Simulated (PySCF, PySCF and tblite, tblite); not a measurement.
# C₇H₉N: a scan of pyramidal angle, part 3 of 4

PySCF and tblite. Atoms count from 0.

### 14 Couplings, coordinate held at 42: B3LYP/pcJ-1+6-31G*

Job settings and geometry (Å):

```
{"job": {"kind": "j", "xc": "B3LYP", "basis": {"default": "6-31G*", "H": "pcJ-1", "N": "pcJ-1"}, "nuclei": ["H", "N"], "every": 2, "pop": false}, "charge": 0, "multiplicity": 1}
C      3.480423     0.337331    -0.446276
C      2.308043     0.144686    -0.271328
C      0.919129    -0.034208    -0.072791
C      0.292288    -1.153651    -0.435176
C     -1.178953    -1.346496    -0.245089
N     -1.727070    -0.403987     0.738354
C     -1.326878     0.939919     0.308236
C      0.168521     1.103517     0.565371
H      4.506932     0.489171    -0.600431
H      0.827265    -1.964538    -0.908130
H     -1.371876    -2.362493     0.116398
H     -1.669082    -1.249228    -1.231969
H     -2.728728    -0.428790     0.549421
H     -1.536188     1.109087    -0.760732
H     -1.887158     1.675948     0.891017
H      0.525359     2.057119     0.170302
H      0.355014     1.093008     1.642619
```

What it wrote:

```text
coarse grid: 14248 points
cycle   1  E = -326.8097922155  dE =  1.160e+00  |g| = 4.870e-01  |ddm| = 4.260e+00
cycle   2  E = -326.8073106842  dE =  2.482e-03  |g| = 5.142e-01  |ddm| = 1.090e+00
cycle   3  E = -326.8720513060  dE = -6.474e-02  |g| = 1.011e-01  |ddm| = 6.081e-01
cycle   4  E = -326.8738280373  dE = -1.777e-03  |g| = 4.064e-02  |ddm| = 1.232e-01
cycle   5  E = -326.8740974468  dE = -2.694e-04  |g| = 2.315e-02  |ddm| = 5.100e-02
cycle   6  E = -326.8742297052  dE = -1.323e-04  |g| = 4.681e-03  |ddm| = 2.412e-02
cycle   7  E = -326.8742345098  dE = -4.805e-06  |g| = 1.050e-03  |ddm| = 4.876e-03
final grid: 137800 points
cycle   8  E = -326.8265261437  dE = -4.658e-05  |g| = 7.160e-03  |ddm| = 4.092e-02
cycle   9  E = -326.8265159943  dE =  1.015e-05  |g| = 9.460e-03  |ddm| = 1.712e-02
cycle  10  E = -326.8265386515  dE = -2.266e-05  |g| = 2.012e-03  |ddm| = 1.131e-02
cycle  11  E = -326.8265396606  dE = -1.009e-06  |g| = 6.252e-04  |ddm| = 2.195e-03
cycle  12  E = -326.8265397514  dE = -9.079e-08  |g| = 1.796e-04  |ddm| = 7.979e-04
cycle  13  E = -326.8265397585  dE = -7.125e-09  |g| = 8.159e-05  |ddm| = 2.569e-04
cycle  14  E = -326.8265397602  dE = -1.701e-09  |g| = 1.468e-05  |ddm| = 8.629e-05
cycle  15  E = -326.8265397602  dE = -5.207e-11  |g| = 2.426e-06  |ddm| = 1.649e-05
converged SCF energy = -326.8265397602

Indirect spin-spin couplings (Hz)
  i      j    bonds     total        FC       PSO       DSO        SD
  5 N    9 H    3     -2.956    -3.054    -0.069     0.173    -0.006
  5 N   10 H    2     -4.287    -4.252    -0.087     0.033     0.019
  5 N   11 H    2     -0.333    -0.315    -0.143     0.085     0.040
  5 N   12 H    1    -57.521   -54.109    -2.968    -0.360    -0.084
  5 N   13 H    2      0.397     0.415    -0.138     0.079     0.042
  5 N   14 H    2     -2.637    -2.612    -0.086     0.044     0.017
  5 N   15 H    3     -5.756    -5.854    -0.069     0.174    -0.007
  5 N   16 H    3     -0.997    -0.976     0.027    -0.043    -0.004
  8 H    9 H    5      0.707     1.133     0.308    -0.733         -
  8 H   10 H    6     -1.532    -1.243     0.514    -0.804         -
  8 H   11 H    6     -2.390    -2.093     0.497    -0.793         -
  8 H   12 H    7     -0.233     0.025     0.724    -0.982         -
  8 H   13 H    6     -0.337    -0.061     0.452    -0.728         -
  8 H   14 H    6     -0.413    -0.128     0.558    -0.842         -
  8 H   15 H    5      0.189     0.503     0.336    -0.650         -
  8 H   16 H    5      0.687     1.037     0.495    -0.845         -
  9 H   10 H    3      6.506     6.464     0.150    -0.109         -
  9 H   11 H    3      2.928     3.120     0.552    -0.743         -
  9 H   12 H    4      0.481     0.885     1.634    -2.038         -
  9 H   13 H    5     -0.315     0.079     0.737    -1.131         -
  9 H   14 H    5     -0.230     0.345     1.301    -1.876         -
  9 H   15 H    4     -1.646    -1.054     1.165    -1.758         -
  9 H   16 H    4     -4.117    -3.547     1.086    -1.656         -
 10 H   11 H    2    -18.832   -18.450     1.580    -1.962         -
 10 H   12 H    3      1.236     1.368     0.663    -0.794         -
 10 H   13 H    4     -0.949    -0.483     1.302    -1.768         -
 10 H   14 H    4      0.740     1.124     1.580    -1.965         -
 10 H   15 H    5      0.407     0.928     1.263    -1.784         -
 10 H   16 H    5      3.229     3.515     0.768    -1.054         -
 11 H   12 H    3      6.016     5.890    -0.320     0.446         -
 11 H   14 H    4     -1.020    -0.621     1.094    -1.492         -
 11 H   15 H    5      3.262     3.587     0.754    -1.080         -
 11 H   16 H    5      6.405     6.858     1.220    -1.673         -
 12 H   13 H    3      1.949     1.998     0.165    -0.214         -
 12 H   14 H    3      4.237     4.243     0.116    -0.122         -
 12 H   15 H    4      1.214     1.589     1.639    -2.014         -
 12 H   16 H    4     -0.567    -0.402     1.691    -1.856         -
 13 H   14 H    2    -10.783   -10.326     1.524    -1.980         -
 13 H   15 H    3      3.090     3.032    -0.031     0.089         -
 13 H   16 H    3     11.085    11.937     1.770    -2.623         -
 14 H   15 H    3      2.006     2.147     0.325    -0.466         -
 14 H   16 H    3      5.312     5.280     0.017     0.015         -
 15 H   16 H    2    -17.503   -17.263     1.749    -1.988         -
```

Wall time 30 s (1 thread of Intel Xeon 6975P-C, shared host); peak memory 1 GiB.

This run: HOMO -6.13 eV, LUMO -0.38 eV; dipole 1.57 D.

### 15 Couplings, coordinate held at 0.1: B3LYP/pcJ-1+6-31G*

Job settings and geometry (Å):

```
{"job": {"kind": "j", "xc": "B3LYP", "basis": {"default": "6-31G*", "H": "pcJ-1", "N": "pcJ-1"}, "nuclei": ["H", "N"], "every": 2, "pop": false}, "charge": 0, "multiplicity": 1}
C      3.458668     0.342978    -0.442703
C      2.281807     0.156217    -0.292929
C      0.894058    -0.028184    -0.089279
C      0.274659    -1.141911    -0.486175
C     -1.191275    -1.381542    -0.296907
N     -1.818934    -0.313207     0.416014
C     -1.330929     1.013599     0.208010
C      0.153625     1.091281     0.593558
H      4.488125     0.490548    -0.578966
H      0.819942    -1.924409    -0.994783
H     -1.333837    -2.320846     0.249592
H     -1.641035    -1.527294    -1.302811
H     -2.576974    -0.497009     1.037865
H     -1.429691     1.299015    -0.853525
H     -1.917254     1.714647     0.803960
H      0.581233     2.054658     0.307346
H      0.258595     0.982561     1.676917
```

What it wrote:

```text
coarse grid: 14248 points
cycle   1  E = -326.8044568615  dE =  1.214e+00  |g| = 4.988e-01  |ddm| = 4.279e+00
cycle   2  E = -326.7977876969  dE =  6.669e-03  |g| = 5.472e-01  |ddm| = 1.099e+00
cycle   3  E = -326.8691779718  dE = -7.139e-02  |g| = 9.366e-02  |ddm| = 6.183e-01
cycle   4  E = -326.8707156728  dE = -1.538e-03  |g| = 3.969e-02  |ddm| = 1.228e-01
cycle   5  E = -326.8709569554  dE = -2.413e-04  |g| = 2.432e-02  |ddm| = 5.170e-02
cycle   6  E = -326.8711061752  dE = -1.492e-04  |g| = 3.742e-03  |ddm| = 2.460e-02
cycle   7  E = -326.8711091925  dE = -3.017e-06  |g| = 8.608e-04  |ddm| = 4.358e-03
final grid: 137800 points
cycle   8  E = -326.8232985543  dE = -4.634e-05  |g| = 6.799e-03  |ddm| = 3.997e-02
cycle   9  E = -326.8232903398  dE =  8.215e-06  |g| = 8.823e-03  |ddm| = 1.677e-02
cycle  10  E = -326.8233100690  dE = -1.973e-05  |g| = 1.718e-03  |ddm| = 1.075e-02
cycle  11  E = -326.8233107813  dE = -7.123e-07  |g| = 6.290e-04  |ddm| = 1.988e-03
cycle  12  E = -326.8233108744  dE = -9.313e-08  |g| = 1.869e-04  |ddm| = 7.678e-04
cycle  13  E = -326.8233108822  dE = -7.789e-09  |g| = 7.529e-05  |ddm| = 2.524e-04
cycle  14  E = -326.8233108836  dE = -1.409e-09  |g| = 1.606e-05  |ddm| = 8.248e-05
cycle  15  E = -326.8233108837  dE = -5.946e-11  |g| = 3.767e-06  |ddm| = 1.792e-05
converged SCF energy = -326.8233108837

Indirect spin-spin couplings (Hz)
  i      j    bonds     total        FC       PSO       DSO        SD
  5 N    9 H    3     -4.217    -4.336    -0.058     0.179    -0.002
  5 N   10 H    2      0.326     0.430    -0.149     0.042     0.003
  5 N   11 H    2     -0.722    -0.705    -0.120     0.052     0.051
  5 N   12 H    1   -105.665  -101.733    -3.004    -0.443    -0.485
  5 N   13 H    2     -0.534    -0.492    -0.113     0.037     0.034
  5 N   14 H    2      0.765     0.862    -0.139     0.043    -0.002
  5 N   15 H    3     -5.393    -5.519    -0.043     0.172    -0.002
  5 N   16 H    3     -0.888    -0.870     0.035    -0.018    -0.034
  8 H    9 H    5      0.684     1.109     0.303    -0.728         -
  8 H   10 H    6     -2.060    -1.771     0.503    -0.793         -
  8 H   11 H    6     -2.248    -1.960     0.501    -0.789         -
  8 H   12 H    7     -0.219     0.031     0.702    -0.951         -
  8 H   13 H    6     -0.349    -0.082     0.430    -0.696         -
  8 H   14 H    6     -0.398    -0.112     0.562    -0.848         -
  8 H   16 H    5      0.684     1.041     0.518    -0.874         -
  9 H   10 H    3      5.090     5.143     0.326    -0.378         -
  9 H   11 H    3      3.482     3.507     0.310    -0.335         -
  9 H   12 H    4      1.394     1.803     1.708    -2.117         -
  9 H   13 H    5     -0.379    -0.008     0.703    -1.074         -
  9 H   14 H    5     -0.267     0.300     1.296    -1.862         -
  9 H   15 H    4     -1.205    -0.614     1.167    -1.758         -
  9 H   16 H    4     -4.261    -3.695     1.068    -1.635         -
 10 H   11 H    2    -22.175   -21.821     1.559    -1.913         -
 10 H   12 H    3      6.138     6.031     0.309    -0.203         -
 10 H   13 H    4     -1.416    -0.948     1.438    -1.906         -
 10 H   15 H    5      0.916     1.423     1.221    -1.727         -
 10 H   16 H    5      4.707     4.902     0.468    -0.663         -
 11 H   12 H    3     -1.090    -0.864     1.887    -2.112         -
 11 H   13 H    4      0.493     0.339    -0.490     0.644         -
 11 H   14 H    4     -0.771    -0.380     1.266    -1.656         -
 11 H   15 H    5      3.646     4.034     0.926    -1.314         -
 11 H   16 H    5      5.799     6.240     1.215    -1.656         -
 12 H   13 H    3      2.807     3.104     2.553    -2.850         -
 12 H   14 H    3      8.064     7.934     0.207    -0.077         -
 12 H   16 H    4     -0.317    -0.284     0.618    -0.651         -
 13 H   14 H    2    -13.517   -13.055     1.528    -1.989         -
 13 H   15 H    3      2.617     2.521    -0.027     0.124         -
 13 H   16 H    3     10.037    10.863     1.790    -2.615         -
 14 H   15 H    3      1.539     1.692     0.354    -0.507         -
 14 H   16 H    3      5.409     5.376     0.061    -0.027         -
 15 H   16 H    2    -16.318   -16.082     1.749    -1.985         -
```

It took 31 s on 1 thread of Intel Xeon 6975P-C, shared host; peak memory 1 GiB.

Key values: HOMO -5.50 eV, LUMO -0.25 eV; dipole 1.28 D.

### 16 Couplings, coordinate held at -42.2: B3LYP/pcJ-1+6-31G*

Job settings and geometry (Å):

```
{"job": {"kind": "j", "xc": "B3LYP", "basis": {"default": "6-31G*", "H": "pcJ-1", "N": "pcJ-1"}, "nuclei": ["H", "N"], "every": 2, "pop": false}, "charge": 0, "multiplicity": 1}
C      3.444108     0.285975    -0.277132
C      2.257978     0.118926    -0.194873
C      0.855499    -0.035525    -0.091570
C      0.233626    -1.142992    -0.497366
C     -1.250047    -1.321716    -0.386387
N     -1.932897    -0.357937     0.484279
C     -1.402447     0.974435     0.178102
C      0.085368     1.115684     0.502347
H      4.481664     0.416537    -0.356726
H      0.785449    -1.959700    -0.940240
H     -1.474694    -2.328595    -0.019041
H     -1.695178    -1.242626    -1.388806
H     -1.528251    -0.551606     1.402270
H     -1.571347     1.165130    -0.885976
H     -1.981609     1.706764     0.749073
H      0.470469     2.059612     0.110180
H      0.234725     1.128201     1.588534
```

What it wrote:

```text
coarse grid: 14248 points
cycle   1  E = -326.8135723127  dE =  1.153e+00  |g| = 4.756e-01  |ddm| = 4.255e+00
cycle   2  E = -326.8214473884  dE = -7.875e-03  |g| = 4.600e-01  |ddm| = 1.033e+00
cycle   3  E = -326.8733811861  dE = -5.193e-02  |g| = 8.838e-02  |ddm| = 5.305e-01
cycle   4  E = -326.8747866556  dE = -1.405e-03  |g| = 2.779e-02  |ddm| = 1.071e-01
cycle   5  E = -326.8749469368  dE = -1.603e-04  |g| = 8.099e-03  |ddm| = 3.174e-02
cycle   6  E = -326.8749572286  dE = -1.029e-05  |g| = 3.970e-03  |ddm| = 1.185e-02
cycle   7  E = -326.8749610543  dE = -3.826e-06  |g| = 1.080e-03  |ddm| = 4.691e-03
final grid: 137800 points
cycle   8  E = -326.8273285477  dE = -4.665e-05  |g| = 7.014e-03  |ddm| = 3.888e-02
cycle   9  E = -326.8273121952  dE =  1.635e-05  |g| = 1.050e-02  |ddm| = 1.683e-02
cycle  10  E = -326.8273394233  dE = -2.723e-05  |g| = 3.121e-03  |ddm| = 1.160e-02
cycle  11  E = -326.8273418739  dE = -2.451e-06  |g| = 4.729e-04  |ddm| = 2.983e-03
cycle  12  E = -326.8273419245  dE = -5.058e-08  |g| = 1.152e-04  |ddm| = 7.721e-04
cycle  13  E = -326.8273419279  dE = -3.370e-09  |g| = 2.783e-05  |ddm| = 1.639e-04
cycle  14  E = -326.8273419280  dE = -1.714e-10  |g| = 1.151e-05  |ddm| = 3.651e-05
converged SCF energy = -326.8273419280

Indirect spin-spin couplings (Hz)
  i      j    bonds     total        FC       PSO       DSO        SD
  5 N    9 H    3     -0.444    -0.587    -0.030     0.185    -0.012
  5 N   10 H    2     -3.218    -3.162    -0.122     0.041     0.026
  5 N   11 H    2     -2.909    -2.827    -0.116     0.026     0.008
  5 N   12 H    1    -56.058   -52.579    -3.002    -0.392    -0.086
  5 N   13 H    2     -2.112    -1.957    -0.171     0.027    -0.011
  5 N   14 H    2     -4.222    -4.209    -0.068     0.036     0.019
  5 N   15 H    3     -0.939    -1.073    -0.034     0.182    -0.014
  5 N   16 H    3     -0.210    -0.154    -0.089     0.021     0.011
  8 H    9 H    5      0.685     1.112     0.307    -0.734         -
  8 H   10 H    6     -1.576    -1.286     0.509    -0.800         -
  8 H   11 H    6     -2.260    -1.961     0.504    -0.802         -
  8 H   12 H    7     -0.261     0.020     0.383    -0.665         -
  8 H   13 H    6     -0.319    -0.041     0.461    -0.739         -
  8 H   14 H    6     -0.425    -0.141     0.556    -0.840         -
  8 H   15 H    5      0.204     0.520     0.343    -0.658         -
  8 H   16 H    5      0.651     0.998     0.479    -0.826         -
  9 H   10 H    3      5.636     5.600     0.174    -0.137         -
  9 H   11 H    3      2.807     2.993     0.573    -0.759         -
  9 H   12 H    4     -1.091    -0.615     0.860    -1.335         -
  9 H   13 H    5     -0.341     0.062     0.746    -1.148         -
  9 H   15 H    4     -1.977    -1.384     1.151    -1.745         -
  9 H   16 H    4     -3.940    -3.367     1.086    -1.658         -
 10 H   11 H    2    -21.066   -20.686     1.565    -1.945         -
 10 H   12 H    3      3.835     3.759    -0.016     0.091         -
 10 H   13 H    4     -0.279     0.181     1.338    -1.798         -
 10 H   14 H    4      0.430     0.803     1.574    -1.948         -
 10 H   15 H    5      0.240     0.766     1.249    -1.774         -
 10 H   16 H    5      3.198     3.491     0.756    -1.049         -
 11 H   12 H    3     12.791    13.285     2.899    -3.393         -
 11 H   14 H    4     -0.633    -0.252     1.158    -1.539         -
 11 H   15 H    5      3.784     4.116     0.749    -1.081         -
 11 H   16 H    5      6.357     6.822     1.210    -1.675         -
 12 H   13 H    3     13.699    14.206     2.876    -3.383         -
 12 H   14 H    3      1.139     1.212     0.592    -0.664         -
 12 H   15 H    4     -0.894    -0.411     1.139    -1.621         -
 13 H   14 H    2    -14.396   -13.935     1.524    -1.985         -
 13 H   15 H    3      4.147     4.074    -0.047     0.120         -
 13 H   16 H    3     11.660    12.529     1.744    -2.614         -
 14 H   15 H    3      1.185     1.339     0.361    -0.515         -
 14 H   16 H    3      5.825     5.789     0.005     0.031         -
 15 H   16 H    2    -18.281   -18.092     1.717    -1.905         -
```

Run time: 28 s. Hardware: 1 thread of Intel Xeon 6975P-C, shared host; peak memory 1.1 GiB.

This run: HOMO -6.25 eV, LUMO -0.50 eV; dipole 0.82 D.

### 17 Couplings, coordinate held at 25.6: B3LYP/pcJ-1+6-31G*

Job settings and geometry (Å):

```
{"job": {"kind": "j", "xc": "B3LYP", "basis": {"default": "6-31G*", "H": "pcJ-1", "N": "pcJ-1"}, "nuclei": ["H", "N"], "every": 2, "pop": false}, "charge": 0, "multiplicity": 1}
C      3.469380     0.347834    -0.457008
C      2.295283     0.154324    -0.295094
C      0.908401    -0.030045    -0.086905
C      0.286571    -1.148707    -0.461417
C     -1.176907    -1.376589    -0.260750
N     -1.757430    -0.348345     0.564534
C     -1.322943     0.992029     0.262388
C      0.168050     1.095989     0.582501
H      4.496874     0.500174    -0.602838
H      0.827886    -1.943818    -0.953843
H     -1.332772    -2.343857     0.231446
H     -1.648867    -1.445298    -1.265437
H     -2.748567    -0.455198     0.721143
H     -1.481269     1.259365    -0.800170
H     -1.891923     1.692751     0.877192
H      0.566338     2.057261     0.251052
H      0.314316     1.023110     1.663454
```

What it wrote:

```text
coarse grid: 14248 points
cycle   1  E = -326.8103938945  dE =  1.194e+00  |g| = 4.962e-01  |ddm| = 4.273e+00
cycle   2  E = -326.8040032317  dE =  6.391e-03  |g| = 5.411e-01  |ddm| = 1.110e+00
cycle   3  E = -326.8744316547  dE = -7.043e-02  |g| = 9.866e-02  |ddm| = 6.276e-01
cycle   4  E = -326.8761295004  dE = -1.698e-03  |g| = 4.096e-02  |ddm| = 1.245e-01
cycle   5  E = -326.8763942092  dE = -2.647e-04  |g| = 2.454e-02  |ddm| = 5.291e-02
cycle   6  E = -326.8765454972  dE = -1.513e-04  |g| = 3.974e-03  |ddm| = 2.480e-02
cycle   7  E = -326.8765489159  dE = -3.419e-06  |g| = 8.902e-04  |ddm| = 4.302e-03
final grid: 137800 points
cycle   8  E = -326.8289783186  dE = -4.618e-05  |g| = 6.842e-03  |ddm| = 3.903e-02
cycle   9  E = -326.8289700144  dE =  8.304e-06  |g| = 8.877e-03  |ddm| = 1.654e-02
cycle  10  E = -326.8289900016  dE = -1.999e-05  |g| = 1.735e-03  |ddm| = 1.073e-02
cycle  11  E = -326.8289907097  dE = -7.081e-07  |g| = 6.613e-04  |ddm| = 2.013e-03
cycle  12  E = -326.8289908142  dE = -1.045e-07  |g| = 1.798e-04  |ddm| = 7.908e-04
cycle  13  E = -326.8289908213  dE = -7.078e-09  |g| = 7.425e-05  |ddm| = 2.447e-04
cycle  14  E = -326.8289908227  dE = -1.365e-09  |g| = 1.748e-05  |ddm| = 8.186e-05
cycle  15  E = -326.8289908227  dE = -7.140e-11  |g| = 3.856e-06  |ddm| = 1.858e-05
converged SCF energy = -326.8289908227

Indirect spin-spin couplings (Hz)
  i      j    bonds     total        FC       PSO       DSO        SD
  5 N    9 H    3     -4.149    -4.250    -0.069     0.178    -0.008
  5 N   10 H    2     -2.556    -2.526    -0.078     0.031     0.017
  5 N   11 H    2      0.283     0.327    -0.140     0.074     0.022
  5 N   12 H    1    -82.170   -78.511    -2.944    -0.407    -0.308
  5 N   13 H    2      0.663     0.699    -0.127     0.065     0.027
  5 N   14 H    2     -0.849    -0.801    -0.094     0.039     0.007
  5 N   15 H    3     -6.983    -7.089    -0.063     0.172    -0.003
  5 N   16 H    3     -1.024    -1.016     0.042    -0.036    -0.013
  8 H    9 H    5      0.691     1.117     0.306    -0.732         -
  8 H   10 H    6     -1.883    -1.594     0.508    -0.797         -
  8 H   11 H    6     -2.305    -2.014     0.499    -0.791         -
  8 H   12 H    7     -0.209     0.039     0.740    -0.989         -
  8 H   13 H    6     -0.338    -0.069     0.440    -0.709         -
  8 H   14 H    6     -0.405    -0.121     0.561    -0.846         -
  8 H   16 H    5      0.695     1.048     0.508    -0.861         -
  9 H   10 H    3      5.594     5.613     0.263    -0.282         -
  9 H   11 H    3      3.396     3.486     0.385    -0.475         -
  9 H   12 H    4      1.505     1.894     1.731    -2.120         -
  9 H   13 H    5     -0.350     0.033     0.728    -1.111         -
  9 H   14 H    5     -0.214     0.354     1.298    -1.867         -
  9 H   15 H    4     -1.261    -0.670     1.171    -1.761         -
  9 H   16 H    4     -4.243    -3.679     1.074    -1.639         -
 10 H   11 H    2    -20.603   -20.243     1.568    -1.928         -
 10 H   12 H    3      1.881     1.904     0.665    -0.688         -
 10 H   13 H    4     -1.457    -0.996     1.393    -1.854         -
 10 H   14 H    4     -0.205     0.147     1.528    -1.880         -
 10 H   15 H    5      0.776     1.287     1.245    -1.756         -
 10 H   16 H    5      4.351     4.577     0.586    -0.812         -
 11 H   12 H    3      2.338     2.403     0.728    -0.793         -
 11 H   13 H    4      0.467     0.227    -0.691     0.932         -
 11 H   14 H    4     -0.884    -0.494     1.210    -1.601         -
 11 H   15 H    5      3.259     3.625     0.870    -1.236         -
 11 H   16 H    5      6.156     6.598     1.224    -1.666         -
 12 H   13 H    3     -0.844    -0.638     1.329    -1.535         -
 12 H   14 H    3      5.865     5.789     0.205    -0.129         -
 12 H   15 H    4      1.447     1.813     1.753    -2.119         -
 12 H   16 H    4     -0.577    -0.464     1.423    -1.536         -
 13 H   14 H    2    -11.472   -11.025     1.525    -1.972         -
 13 H   15 H    3      2.943     2.855    -0.053     0.140         -
 13 H   16 H    3     10.343    11.175     1.783    -2.615         -
 14 H   15 H    3      1.804     1.964     0.358    -0.518         -
 14 H   16 H    3      5.607     5.563     0.013     0.031         -
 15 H   16 H    2    -16.835   -16.591     1.744    -1.988         -
```

It took 31 s on 1 thread of Intel Xeon 6975P-C, shared host; peak memory 1.1 GiB.

In short: HOMO -5.84 eV, LUMO -0.29 eV; dipole 1.37 D.

[end of part 3 of 4]
